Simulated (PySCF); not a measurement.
# C₅H₁₃Si+: runs on many settings, part 2 of 3

PySCF 2.14.0. Atoms count from 0. Earlier steps stand in the parts before.

## Step 4: J couplings: PBE0/pcSseg-0

Job settings and geometry (Å):

```
{"job": {"kind": "j", "xc": "PBE0", "basis": "pcSseg-0", "grid": 1}, "charge": 1, "multiplicity": 1}
C      2.149892     0.094117     0.332804
C      1.441252    -1.235404     0.128593
C      0.236196    -1.110959    -0.825836
Si    -1.019714     0.164966    -0.221262
C     -2.047502    -0.214721     1.309323
C     -1.135837     1.838681    -1.074253
H      1.501890     0.814464     0.833335
H      2.468668     0.515523    -0.617276
H      3.032647    -0.042370     0.950595
H      1.115834    -1.631509     1.091260
H      2.139991    -1.952832    -0.301955
H      0.607702    -0.837130    -1.818635
H     -0.231417    -2.094532    -0.928043
H     -2.208342    -1.286011     1.438331
H     -1.552089     0.145113     2.211524
H     -3.025279     0.265084     1.270336
H     -0.149483     2.227858    -1.329521
H     -1.635666     2.580866    -0.451790
H     -1.698547     1.768045    -2.004992
```

With the program's defaults for keys left out, this is: PBE0/pcSseg-0 indirect spin-spin coupling, non-relativistic, gas phase.

Output:

```text
final grid: 64448 points
cycle   1  E = -486.3924147573  dE =  3.875e-01  |g| = 4.282e-01  |ddm| = 3.943e+00
cycle   2  E = -486.3944465430  dE = -2.032e-03  |g| = 4.323e-01  |ddm| = 1.238e+00
cycle   3  E = -486.4485444757  dE = -5.410e-02  |g| = 3.016e-02  |ddm| = 5.952e-01
cycle   4  E = -486.4487329161  dE = -1.884e-04  |g| = 1.310e-02  |ddm| = 5.060e-02
cycle   5  E = -486.4487809914  dE = -4.808e-05  |g| = 2.453e-03  |ddm| = 1.917e-02
cycle   6  E = -486.4487825071  dE = -1.516e-06  |g| = 5.865e-04  |ddm| = 3.673e-03
cycle   7  E = -486.4487826032  dE = -9.616e-08  |g| = 1.499e-04  |ddm| = 9.166e-04
cycle   8  E = -486.4487826091  dE = -5.886e-09  |g| = 4.370e-05  |ddm| = 2.279e-04
cycle   9  E = -486.4487826096  dE = -5.524e-10  |g| = 3.409e-06  |ddm| = 5.800e-05
converged SCF energy = -486.4487826096

Indirect spin-spin couplings (Hz)
  i      j    bonds     total        FC       PSO       DSO        SD
  0 C    1 C    1     68.905    68.539     0.177     0.190         -
  0 C    2 C    2     -2.904    -2.644    -0.278     0.017         -
  0 C    3 Si   3     -4.466    -4.269    -0.283    -0.020     0.105
  0 C    6 H    1    122.790   120.072     1.867     0.850         -
  0 C    7 H    1    136.713   134.561     1.390     0.762         -
  0 C    8 H    1    144.797   142.821     1.273     0.702         -
  0 C    9 H    2     -7.231    -7.235     0.160    -0.156         -
  0 C   10 H    2     -7.618    -7.667     0.221    -0.172         -
  0 C   11 H    3      1.631     1.632    -0.021     0.019         -
  0 C   12 H    3     11.363    11.637     0.139    -0.412         -
  0 C   15 H    5     -0.171    -0.032     0.069    -0.208         -
  0 C   16 H    5      0.262     0.162    -0.082     0.182         -
  0 C   18 H    5      0.232     0.340     0.055    -0.163         -
  1 C    2 C    1     57.695    57.525    -0.055     0.224         -
  1 C    3 Si   2      6.342     4.759     1.290    -0.015     0.309
  1 C    4 C    3     -0.418    -0.385    -0.028    -0.005         -
  1 C    5 C    3      0.156     0.244    -0.052    -0.036         -
  1 C    6 H    2     -5.342    -5.322     0.091    -0.110         -
  1 C    7 H    2     -7.818    -7.860     0.185    -0.143         -
  1 C    8 H    2     -6.448    -6.537     0.248    -0.160         -
  1 C    9 H    1    137.375   135.206     1.225     0.944         -
  1 C   10 H    1    150.013   148.040     1.072     0.902         -
  1 C   11 H    2     -7.905    -8.127     0.263    -0.041         -
  1 C   12 H    2     -7.655    -7.884     0.285    -0.056         -
  1 C   13 H    4      0.154     0.162    -0.035     0.027         -
  1 C   14 H    4      0.714     0.713    -0.036     0.037         -
  1 C   17 H    4      0.188     0.340     0.067    -0.218         -
  2 C    3 Si   1    -70.974   -77.769     7.313    -0.101    -0.418
  2 C    4 C    2      5.911     6.290    -0.351    -0.028         -
  2 C    5 C    2      5.077     5.466    -0.361    -0.028         -
  2 C    6 H    3      3.248     3.185     0.027     0.037         -
  2 C    7 H    3      3.391     3.348    -0.040     0.083         -
  2 C    8 H    3     14.356    14.578     0.168    -0.390         -
  2 C    9 H    2     -6.054    -6.110     0.114    -0.058         -
  2 C   10 H    2     -5.544    -5.710     0.232    -0.066         -
  2 C   11 H    1    140.208   137.770     1.480     0.957         -
  2 C   12 H    1    139.023   136.512     1.571     0.940         -
  2 C   13 H    3      0.221     0.294    -0.123     0.049         -
  2 C   14 H    3     -0.296    -0.129    -0.002    -0.165         -
  2 C   15 H    3      3.159     3.455     0.034    -0.331         -
  2 C   16 H    3     -0.373    -0.289    -0.104     0.020         -
  2 C   17 H    3      4.363     4.681     0.031    -0.349         -
  2 C   18 H    3     -1.004    -0.863    -0.035    -0.107         -
  3 Si   4 C    1    -67.715   -75.057     7.761    -0.079    -0.339
  3 Si   5 C    1    -66.736   -74.176     7.853    -0.078    -0.334
  3 Si   6 H    4     -0.736    -0.123    -0.231    -0.274    -0.108
  3 Si   8 H    4      1.085     1.158    -0.222     0.176    -0.027
  3 Si   9 H    3     -3.196    -3.720     0.462    -0.037     0.098
  3 Si  10 H    3    -28.550   -28.385    -0.263     0.255    -0.157
  3 Si  11 H    2     10.720     9.235     1.449     0.059    -0.023
  3 Si  12 H    2      6.470     5.969     0.638     0.067    -0.205
  3 Si  13 H    2     10.345     8.734     1.525     0.106    -0.021
  3 Si  14 H    2     -0.701    -0.657     0.293     0.090    -0.427
  3 Si  15 H    2      9.935     8.607     1.291     0.110    -0.073
  3 Si  16 H    2      5.078     3.954     1.136     0.096    -0.107
  3 Si  17 H    2     12.279    10.556     1.612     0.111     0.001
  3 Si  18 H    2      2.095     2.003     0.393     0.100    -0.402
  4 C    5 C    2      5.995     6.422    -0.384    -0.044         -
  4 C    6 H    5      0.150     0.075    -0.023     0.097         -
  4 C   10 H    4      0.273     0.415     0.091    -0.232         -
  4 C   11 H    3      4.595     4.919     0.055    -0.379         -
  4 C   12 H    3     -0.578    -0.501    -0.045    -0.033         -
  4 C   13 H    1    141.225   138.899     1.644     0.682         -
  4 C   14 H    1    135.837   133.335     1.795     0.706         -
  4 C   15 H    1    140.055   137.699     1.679     0.676         -
  4 C   16 H    3      3.051     3.340     0.044    -0.334         -
  4 C   17 H    3      0.416     0.519    -0.113     0.010         -
  4 C   18 H    3     -0.081     0.134     0.035    -0.250         -
  5 C    6 H    5      1.020     0.895    -0.054     0.180         -
  5 C    8 H    5      0.380     0.486     0.080    -0.186         -
  5 C    9 H    4     -0.228    -0.046     0.049    -0.231         -
  5 C   10 H    4      1.812     1.960     0.095    -0.243         -
  5 C   11 H    3      0.206     0.269    -0.121     0.058         -
  5 C   12 H    3      2.348     2.601     0.064    -0.317         -
  5 C   13 H    3      4.316     4.643     0.047    -0.373         -
  5 C   14 H    3     -0.748    -0.577     0.003    -0.173         -
  5 C   15 H    3      0.006     0.124    -0.094    -0.024         -
  5 C   16 H    1    140.645   138.273     1.673     0.699         -
  5 C   17 H    1    140.436   138.114     1.647     0.675         -
  5 C   18 H    1    135.914   133.438     1.784     0.692         -
  6 H    7 H    2    -12.295   -11.207     1.013    -2.101         -
  6 H    8 H    2    -14.442   -13.266     1.020    -2.196         -
  6 H    9 H    3      2.699     2.841     0.037    -0.179         -
  6 H   10 H    3      8.582    10.175     1.077    -2.670         -
  6 H   11 H    4     -0.662    -0.258     0.251    -0.655         -
  6 H   12 H    4     -1.068    -0.185     0.622    -1.506         -
  6 H   13 H    6     -0.226     0.013     0.057    -0.296         -
  6 H   14 H    6      0.763     0.077    -0.491     1.178         -
  6 H   15 H    6     -0.252     0.115     0.110    -0.477         -
  6 H   16 H    6      1.105     0.274    -0.554     1.385         -
  7 H    8 H    2    -14.708   -13.369     1.044    -2.382         -
  7 H    9 H    3      7.981     9.599     1.089    -2.707         -
  7 H   10 H    3      2.296     2.641     0.147    -0.492         -
  7 H   11 H    4      0.435    -0.325    -0.611     1.371         -
  7 H   12 H    4     -1.058    -0.226     0.602    -1.434         -
  7 H   13 H    6     -0.552     0.027     0.326    -0.904         -
  7 H   14 H    6     -0.376     0.008     0.199    -0.583         -
  7 H   15 H    6     -0.639    -0.004     0.306    -0.942         -
  7 H   16 H    6      0.823    -0.012    -0.535     1.370         -
  7 H   17 H    6     -0.254     0.039     0.122    -0.416         -
  7 H   18 H    6     -0.239    -0.029     0.093    -0.303         -
  8 H    9 H    3      1.816     2.131     0.116    -0.431         -
  8 H   10 H    3      2.249     2.525     0.064    -0.340         -
  8 H   11 H    4     -1.096    -0.308     0.580    -1.367         -
  8 H   12 H    4      0.993     1.864     0.744    -1.615         -
  8 H   13 H    6     -0.397    -0.016     0.246    -0.626         -
  8 H   15 H    6     -0.594    -0.024     0.328    -0.899         -
  8 H   16 H    6     -0.209     0.028     0.194    -0.430         -
  8 H   17 H    6     -0.466     0.001     0.275    -0.742         -
  8 H   18 H    6     -0.581     0.035     0.379    -0.995         -
  9 H   10 H    2    -14.311   -13.323     0.976    -1.964         -
  9 H   11 H    3      7.127     8.609     1.063    -2.545         -
  9 H   12 H    3      2.519     2.554     0.026    -0.061         -
  9 H   13 H    5      0.556    -0.014    -0.410     0.980         -
  9 H   14 H    5      0.534     0.002    -0.411     0.942         -
  9 H   15 H    5     -0.498     0.012     0.239    -0.749         -
  9 H   16 H    5     -0.491    -0.007     0.251    -0.735         -
  9 H   17 H    5     -0.631    -0.041     0.236    -0.825         -
  9 H   18 H    5     -0.745     0.001     0.345    -1.091         -
 10 H   11 H    3      3.814     3.838    -0.036     0.012         -
 10 H   12 H    3      3.178     3.291     0.035    -0.148         -
 10 H   13 H    5     -0.253     0.079     0.252    -0.584         -
 10 H   15 H    5     -1.020    -0.279     0.436    -1.177         -
 10 H   16 H    5     -0.570    -0.214     0.266    -0.622         -
 10 H   17 H    5     -0.163     0.540     0.409    -1.112         -
 10 H   18 H    5     -0.901    -0.345     0.343    -0.898         -
 11 H   12 H    2    -14.002   -13.221     0.921    -1.702         -
 11 H   13 H    4     -0.938    -0.156     0.362    -1.144         -
 11 H   14 H    4     -1.481    -0.485     0.406    -1.401         -
 11 H   16 H    4      0.484     0.039    -0.345     0.790         -
 11 H   17 H    4     -0.839    -0.027     0.342    -1.154         -
 12 H   13 H    4      0.437    -0.057    -0.364     0.857         -
 12 H   14 H    4      0.374     0.951     0.252    -0.828         -
 12 H   15 H    4     -0.583     0.066     0.252    -0.902         -
 12 H   16 H    4     -0.218     0.587     0.371    -1.176         -
 12 H   17 H    4     -1.350    -0.292     0.416    -1.473         -
 12 H   18 H    4      0.494     1.035     0.180    -0.722         -
 13 H   14 H    2    -16.012   -14.865     1.095    -2.242         -
 13 H   15 H    2    -13.715   -12.439     1.077    -2.353         -
 13 H   16 H    4     -1.621    -0.526     0.409    -1.504         -
 13 H   17 H    4     -0.773     0.067     0.355    -1.194         -
 13 H   18 H    4      0.363     1.222     0.293    -1.151         -
 14 H   15 H    2    -16.361   -15.206     1.120    -2.275         -
 14 H   16 H    4      0.802     1.437     0.189    -0.824         -
 14 H   18 H    4     -0.189     0.744     0.379    -1.312         -
 15 H   16 H    4     -0.524     0.306     0.341    -1.171         -
 15 H   17 H    4      0.441     0.055    -0.285     0.670         -
 15 H   18 H    4     -0.166     0.091     0.060    -0.316         -
 16 H   17 H    2    -13.579   -12.324     1.059    -2.314         -
 16 H   18 H    2    -16.735   -15.611     1.116    -2.240         -
 17 H   18 H    2    -15.718   -14.519     1.119    -2.317         -
```

It took 11 s on 1 thread of Arm Neoverse V1, shared host; peak memory 0.54 GiB.

This basis has no tight s functions, so the Fermi-contact terms are rough.

Beyond four bonds or across contacts, the largest of 1 Hz or more: H6–H16 1.1 Hz, H10–H15 -1.0 Hz, C5–H6 1.0 Hz.

Couplings of 1 Hz or more over one to four bonds, nine at most for each number, with means over like pairs (isotopes 13C, 1H, 29Si):

| pair | bonds | J (Hz) | Fermi contact (Hz) | dihedral (°) |
| --- | --- | --- | --- | --- |
| C1–H9 | 1 | 143.7 | 141.6 | – |
| C2–H11 | 1 | 139.6 | 137.1 | – |
| C4–H13 | 1 | 139.0 | 136.6 | – |
| C0–H6 | 1 | 134.8 | 132.5 | – |
| C2–Si3 | 1 | -71.0 | -77.8 | – |
| C0–C1 | 1 | 68.9 | 68.5 | – |
| Si3–C4 | 1 | -67.2 | -74.6 | – |
| C1–C2 | 1 | 57.7 | 57.5 | – |
| H13–H14 | 2 | -15.4 | -14.2 | – |
| H9–H10 | 2 | -14.3 | -13.3 | – |
| H11–H12 | 2 | -14.0 | -13.2 | – |
| H6–H7 | 2 | -13.8 | -12.6 | – |
| Si3–H11 | 2 | 8.6 | 7.6 | – |
| C1–H11 | 2 | -7.8 | -8.0 | – |
| C0–H9 | 2 | -7.4 | -7.5 | – |
| C1–H6 | 2 | -6.5 | -6.6 | – |
| Si3–H13 | 2 | 6.5 | 5.5 | – |
| Si3–H9 | 3 | -15.9 | -16.1 | – |
| C2–H6 | 3 | 7.0 | 7.0 | – |
| C0–H11 | 3 | 6.5 | 6.6 | – |
| H9–H11 | 3 | 5.2 | 6.0 | – |
| C0–Si3 | 3 | -4.5 | -4.3 | -57 |
| H6–H9 | 3 | 4.3 | 5.0 | – |
| H9–H12 | 3 | 3.2 | 3.2 | -57 |
| C4–H11 | 3 | 1.6 | 1.8 | – |
| C4–H16 | 3 | 1.2 | 1.4 | – |

Where two rows join the same classes of atoms, they are different kinds of pair (such as cis and trans), each a mean over its own pairs alone.

Means hide unlike values in this fixed geometry: Si3–H13 from -0.7 to 12.3 Hz; Si3–H9 from -28.6 to -3.2 Hz; C2–H6 from 3.2 to 14.4 Hz. They hold only if the pairs exchange fast.

The spin-dipole term was solved for some atoms only; pairs without it lack that part.

Shifts (HSE06/pcSseg-1, unscaled) and these couplings together give the proton spectrum at 500 MHz below.

The letters are first-order; like nuclei with unlike couplings give more lines.

(Continued in part 3 of 3.)
